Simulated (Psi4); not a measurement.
# revPBE/def2-SVP (core potential) run of SnH3Cl (SMILES [Cl][SnH3]), part 2 of 2

Psi4 1.11. Earlier steps stand in the parts before.

### Step 3. The distorted shape, same level

clh3sn.dat reads:

```
memory 1600 mb

molecule m {
  Cl    -3.80175291     0.34059479     1.73790742
  Sn    -0.00661593    -0.37164299    -0.39256982
  H     -0.55350267     0.39823143    -3.46318580
  H      0.66196917    -3.48912418     0.00162705
  H      2.49103698     1.83284537     1.20451143
  units bohr
  symmetry c1
  no_reorient
  no_com
}

set globals {
  basis                def2-SVP
  puream               true
  e_convergence        1e-09
  d_convergence        1e-08
  scf_type             pk
  dft_radial_points    99
  dft_spherical_points 590
}

result, w = gradient('revpbe', return_wfn=True)
oeprop(w, 'LOWDIN_CHARGES', 'MULLIKEN_CHARGES', 'MAYER_INDICES', title='REVPBE')
```

On the command line:

```
$ psi4 -n 1 clh3sn.dat clh3sn.out
```

clh3sn.out:

```text
Psi4 1.11 release

gradient() will perform analytic gradient computation.

   => Loading Basis Set <=

    Name: DEF2-SVP
    Role: ORBITAL
    Keyword: BASIS

    !!!  WARNING: ECP capability is in beta. Please check occupations closely.  !!!

         ---------------------------------------------------------
                                   SCF
                              RKS Reference
                        1 Threads,   1525 MiB Core
         ---------------------------------------------------------

  ==> Geometry <==

    Molecular point group: c1
    Full point group: C1

    Geometry (in Bohr), charge = 0, multiplicity = 1:

       Center              X                  Y                   Z               Mass
    ------------   -----------------  -----------------  -----------------  -----------------
         CL          -3.801752910000     0.340594790000     1.737907420000    34.968852682000
         SN          -0.006615930000    -0.371642990000    -0.392569820000   119.902201630000
         H           -0.553502670000     0.398231430000    -3.463185800000     1.007825032230
         H            0.661969170000    -3.489124180000     0.001627050000     1.007825032230
         H            2.491036980000     1.832845370000     1.204511430000     1.007825032230

  Running in c1 symmetry.

  Rotational constants: A =      0.95832  B =      0.09434  C =      0.08957 [cm^-1]
  Rotational constants: A =  28729.59126  B =   2828.32290  C =   2685.26120 [MHz]
  Nuclear repulsion =  113.154314666426629

  Charge       = 0
  Multiplicity = 1
  Electrons    = 42
  Nalpha       = 21
  Nbeta        = 21

  ==> Algorithm <==

  SCF Algorithm Type is PK.
  DIIS enabled.
  MOM disabled.
  Fractional occupation disabled.
  Guess Type is SAD.
  Energy threshold   = 1.00e-09
  Density threshold  = 1.00e-08
  Integral threshold = 1.00e-12

  ==> Primary Basis <==

  Basis Set: DEF2-SVP
    Blend: DEF2-SVP
    Number of shells: 27
    Number of basis functions: 59
    Number of Cartesian functions: 62
    Spherical Harmonics?: true
    Max angular momentum: 2

  Core potential: DEF2-SVP
    Number of shells: 4
    Number of ECP primitives: 18
    Number of ECP core electrons: 28
    Max angular momentum: 3

  ==> DFT Potential <==

   => LibXC <=

    Version 7.1.2

   => Composite Functional: REVPBE <=

    revPBE GGA Exchange-Correlation Functional

    Deriv               =              1
    GGA                 =           TRUE
    Meta                =          FALSE

    Exchange Hybrid     =          FALSE
    MP2 Hybrid          =          FALSE

   => Exchange Functionals <=

    1.0000   XC_GGA_X_PBE_R

   => Correlation Functionals <=

    1.0000     XC_GGA_C_PBE

   => LibXC Density Thresholds  <==

    XC_GGA_C_PBE:  1.00E-12
    XC_GGA_X_PBE_R:  1.00E-15

   => Molecular Quadrature <=

    Radial Scheme          =       TREUTLER
    Pruning Scheme         =           NONE
    Nuclear Scheme         =       TREUTLER

    Blocking Scheme        =         OCTREE
    BS radius alpha        =              1
    Pruning alpha          =              1
    Radial Points          =             99
    Spherical Points       =            590
    Total Points           =         276874
    Total Blocks           =           2041
    Max Points             =            256
    Max Functions          =             59
    Weights Tolerance      =       1.00E-15

  ==> Integral Setup <==

  Using in-core PK algorithm.
   Calculation information:
      Number of atoms:                   5
      Number of AO shells:              27
      Number of primitives:             56
      Number of atomic orbitals:        62
      Number of basis functions:        59

      Integral cutoff                 1.00e-12
      Number of threads:                 1

  Performing in-core PK
  Using 3134670 doubles for integral storage.
  We computed 68521 shell quartets total.
  Whereas there are 71631 unique shell quartets.

  ==> DiskJK: Disk-Based J/K Matrices <==

    J tasked:                  Yes
    K tasked:                   No
    wK tasked:                  No
    Memory [MiB]:              745
    Schwarz Cutoff:          1E-12

  Cached 100.0% of DFT collocation blocks in 0.389 [GiB].

  Minimum eigenvalue in the overlap matrix is 2.2319022723E-02.
  Reciprocal condition number of the overlap matrix is 5.9238329415E-03.
    Using symmetric orthogonalization.

  ==> Pre-Iterations <==

  SCF Guess: Superposition of Atomic Densities via on-the-fly atomic UHF (no occupation information).

   -------------------------
    Irrep   Nso     Nmo
   -------------------------
     A         59      59
   -------------------------
    Total      59      59
   -------------------------

  ==> Iterations <==

                        Total Energy        Delta E     RMS |[F,P]|

   @RKS iter SAD:  -674.82992300457465   -6.74830e+02   0.00000e+00
   @RKS iter   1:  -676.03820102810721   -1.20828e+00   5.88145e-03 ADIIS/DIIS
   @RKS iter   2:  -676.04487344517452   -6.67242e-03   5.92584e-03 ADIIS/DIIS
   @RKS iter   3:  -676.11104886923272   -6.61754e-02   8.68887e-04 ADIIS/DIIS
   @RKS iter   4:  -676.11288562963523   -1.83676e-03   2.54852e-04 ADIIS/DIIS
   @RKS iter   5:  -676.11304349976820   -1.57870e-04   7.44797e-05 DIIS
   @RKS iter   6:  -676.11305900517414   -1.55054e-05   1.64393e-05 DIIS
   @RKS iter   7:  -676.11306003634422   -1.03117e-06   4.41558e-06 DIIS
   @RKS iter   8:  -676.11306010493161   -6.85874e-08   3.47872e-07 DIIS
   @RKS iter   9:  -676.11306010518319   -2.51589e-10   9.65284e-08 DIIS
   @RKS iter  10:  -676.11306010520377   -2.05773e-11   1.70628e-08 DIIS
   @RKS iter  11:  -676.11306010520400   -2.27374e-13   2.90355e-09 DIIS
  Energy and wave function converged.

  ==> Post-Iterations <==

   Electrons on quadrature grid:
      Ntotal   =   42.0000002536 ; deviation = 2.536e-07

    Orbital Energies [Eh]
    ---------------------

    Doubly Occupied:

       1A   -100.634671     2A     -9.157489     3A     -6.980793
       4A     -6.972684     5A     -6.972555     6A     -4.927640
       7A     -3.310997     8A     -3.306188     9A     -3.305690
      10A     -0.975232    11A     -0.970307    12A     -0.968875
      13A     -0.966069    14A     -0.965252    15A     -0.717769
      16A     -0.475402    17A     -0.320732    18A     -0.320472
      19A     -0.302315    20A     -0.260516    21A     -0.257473

    Virtual:

      22A     -0.061605    23A     -0.041238    24A      0.007331
      25A      0.020006    26A      0.146121    27A      0.173523
      28A      0.182591    29A      0.187437    30A      0.268445
      31A      0.270385    32A      0.392720    33A      0.399186
      34A      0.412104    35A      0.511315    36A      0.594043
      37A      0.631747    38A      0.656579    39A      0.739695
      40A      0.743503    41A      0.758649    42A      0.764291
      43A      0.825243    44A      0.909994    45A      0.912711
      46A      1.181602    47A      1.301385    48A      1.408143
      49A      1.413391    50A      1.450431    51A      1.520549
      52A      1.542096    53A      1.647166    54A      1.806414
      55A      1.847310    56A     14.640288    57A     14.716405
      58A     14.846219    59A     51.664415

    Final Occupation by Irrep:
              A
    DOCC [    21 ]
    NA   [    21 ]
    NB   [    21 ]

  @RKS Final Energy:  -676.11306010520400

   => Energetics <=

    Nuclear Repulsion Energy =            113.1543146664266288
    One-Electron Energy =               -1238.9447469481933695
    Two-Electron Energy =                 497.0056550117126335
    DFT Exchange-Correlation Energy =     -47.3282828351499631
    Empirical Dispersion Energy =           0.0000000000000000
    VV10 Nonlocal Energy =                  0.0000000000000000
    Total Energy =                       -676.1130601052039992

Computation Completed

Properties will be evaluated at   0.000000,   0.000000,   0.000000 [a0]

Properties computed using the SCF density matrix

 Multipole Moments:

 ------------------------------------------------------------------------------------
     Multipole            Electronic (a.u.)      Nuclear  (a.u.)        Total (a.u.)
 ------------------------------------------------------------------------------------

 L = 1.  Multiply by 2.5417464519 to convert [e a0] to [Debye]
 Dipole X            :         62.8216951          -62.1758464            0.6458487
 Dipole Y            :          3.3947332           -3.6440817           -0.2493485
 Dipole Z            :        -19.1572154           18.6508428           -0.5063727
 Magnitude           :                                                    0.8577345

 ------------------------------------------------------------------------------------

	total time  =          4 seconds =       0.07 minutes

         ------------------------------------------------------------
                                   SCF GRAD
         ------------------------------------------------------------

  ==> Geometry <==

    Molecular point group: c1
    Full point group: C1

    Geometry (in Bohr), charge = 0, multiplicity = 1:

       Center              X                  Y                   Z               Mass
    ------------   -----------------  -----------------  -----------------  -----------------
         CL          -3.801752910000     0.340594790000     1.737907420000    34.968852682000
         SN          -0.006615930000    -0.371642990000    -0.392569820000   119.902201630000
         H           -0.553502670000     0.398231430000    -3.463185800000     1.007825032230
         H            0.661969170000    -3.489124180000     0.001627050000     1.007825032230
         H            2.491036980000     1.832845370000     1.204511430000     1.007825032230

  Nuclear repulsion =  113.154314666426629

  ==> Basis Set <==

  Basis Set: DEF2-SVP
    Blend: DEF2-SVP
    Number of shells: 27
    Number of basis functions: 59
    Number of Cartesian functions: 62
    Spherical Harmonics?: true
    Max angular momentum: 2

  Core potential: DEF2-SVP
    Number of shells: 4
    Number of ECP primitives: 18
    Number of ECP core electrons: 28
    Max angular momentum: 3

  ==> DirectJKGrad: Integral-Direct SCF Gradients <==

    Gradient:                    1
    J tasked:                  Yes
    K tasked:                   No
    wK tasked:                  No
    Integrals threads:           1
    Schwarz Cutoff:          1E-12

  ==> DFT Potential <==

   => LibXC <=

    Version 7.1.2

   => Composite Functional: REVPBE <=

    revPBE GGA Exchange-Correlation Functional

    Deriv               =              1
    GGA                 =           TRUE
    Meta                =          FALSE

    Exchange Hybrid     =          FALSE
    MP2 Hybrid          =          FALSE

   => Exchange Functionals <=

    1.0000   XC_GGA_X_PBE_R

   => Correlation Functionals <=

    1.0000     XC_GGA_C_PBE

   => LibXC Density Thresholds  <==

    XC_GGA_C_PBE:  1.00E-12
    XC_GGA_X_PBE_R:  1.00E-15

   => Molecular Quadrature <=

    Radial Scheme          =       TREUTLER
    Pruning Scheme         =           NONE
    Nuclear Scheme         =       TREUTLER

    Blocking Scheme        =         OCTREE
    BS radius alpha        =              1
    Pruning alpha          =              1
    Radial Points          =             99
    Spherical Points       =            590
    Total Points           =         276874
    Total Blocks           =           2041
    Max Points             =            256
    Max Functions          =             59
    Weights Tolerance      =       1.00E-15

  -Total Gradient:
     Atom            X                  Y                   Z
    ------   -----------------  -----------------  -----------------
       1        0.013060956607    -0.002596422188    -0.007494616796
       2       -0.033920103583    -0.023883679969    -0.014914347556
       3        0.000027193944    -0.002655319639     0.007309410902
       4       -0.003003866811     0.007032606373    -0.001336085563
       5        0.023832889553     0.022106131052     0.016440393423

	total time  =          1 seconds =       0.02 minutes

Properties will be evaluated at   0.000000,   0.000000,   0.000000 [a0]

Properties computed using the REVPBE density matrix

  Mulliken Charges: (a.u.)
   Center  Symbol    Alpha    Beta     Spin     Total
       1    CL     8.63794  8.63794  0.00000 -0.27587
       2    SN    10.75856 10.75856  0.00000  0.48288
       3     H     0.53121  0.53121  0.00000 -0.06242
       4     H     0.53121  0.53121  0.00000 -0.06242
       5     H     0.54108  0.54108  0.00000 -0.08217

   Total alpha = 21.00000, Total beta = 21.00000, Total charge = -0.00000

  Lowdin Charges: (a.u.)
   Center  Symbol    Alpha    Beta     Spin     Total
       1    CL     8.55048  8.55048  0.00000 -0.10096
       2    SN    10.84027 10.84027  0.00000  0.31947
       3     H     0.53746  0.53746  0.00000 -0.07492
       4     H     0.53746  0.53746  0.00000 -0.07492
       5     H     0.53434  0.53434  0.00000 -0.06868

  Total alpha = 21.00000, Total beta = 21.00000, Total charge = -0.00000

  Mayer Bond Indices:

  Irrep: 1 Size: 5 x 5

                 1                   2                   3                   4                   5

    1     0.00000000000000     1.04323755744890     0.02642334720355     0.02642526652349     0.03863845671318
    2     1.04323755744890     0.00000000000000     0.88971452184500     0.88971177419501     0.87310145043476
    3     0.02642334720355     0.88971452184500     0.00000000000000     0.03031135129305     0.03339433310935
    4     0.02642526652349     0.88971177419501     0.03031135129305     0.00000000000000     0.03339475661859
    5     0.03863845671318     0.87310145043476     0.03339433310935     0.03339475661859     0.00000000000000

  Atomic Valences:

 #  #
 Irrep: 1
      1:    1.134724627889127
      2:    3.695765303923672
      3:    0.979843553450944
      4:    0.979843148630152
      5:    0.978528996875882

    Psi4 run time: 0:00:05.08
```

Run time: 5.7 s. Hardware: 1 thread of AMD EPYC 9R45 (Zen 5), shared host; peak memory 0.64 GiB.

### Step 4. Results

The summary covers parts 1 to 2.

Level: revPBE/def2-SVP (core potential).

| quantity | value |
| --- | --- |
| first shape: total energy | -676.12197 Eh |
| first shape: dipole moment | 2.31 D |
| first shape: HOMO energy | -7.00 eV |
| first shape: LUMO energy | -1.37 eV |
| first shape: HOMO–LUMO gap | 5.63 eV |
| first shape: largest force on an atom | 0.829 eV/Å |
| distorted shape: total energy | -676.11306 Eh |
| distorted shape: dipole moment | 2.18 D |
| distorted shape: HOMO energy | -7.01 eV |
| distorted shape: LUMO energy | -1.68 eV |
| distorted shape: HOMO–LUMO gap | 5.33 eV |
| distorted shape: largest force on an atom | 2.267 eV/Å |
| energy change with the Sn2–H5 bond stretched from 1.700 to 1.955 Å | 0.242 eV |

What this shows: With the Sn2–H5 bond stretched from 1.700 to 1.955 Å the energy rises by 0.24 eV (5.6 kcal/mol). The first shape isn't relaxed at this level, so the change isn't measured from a minimum. The largest force (first shape) is 0.83 eV/Å: the shape isn't a stationary point for this species at this level.
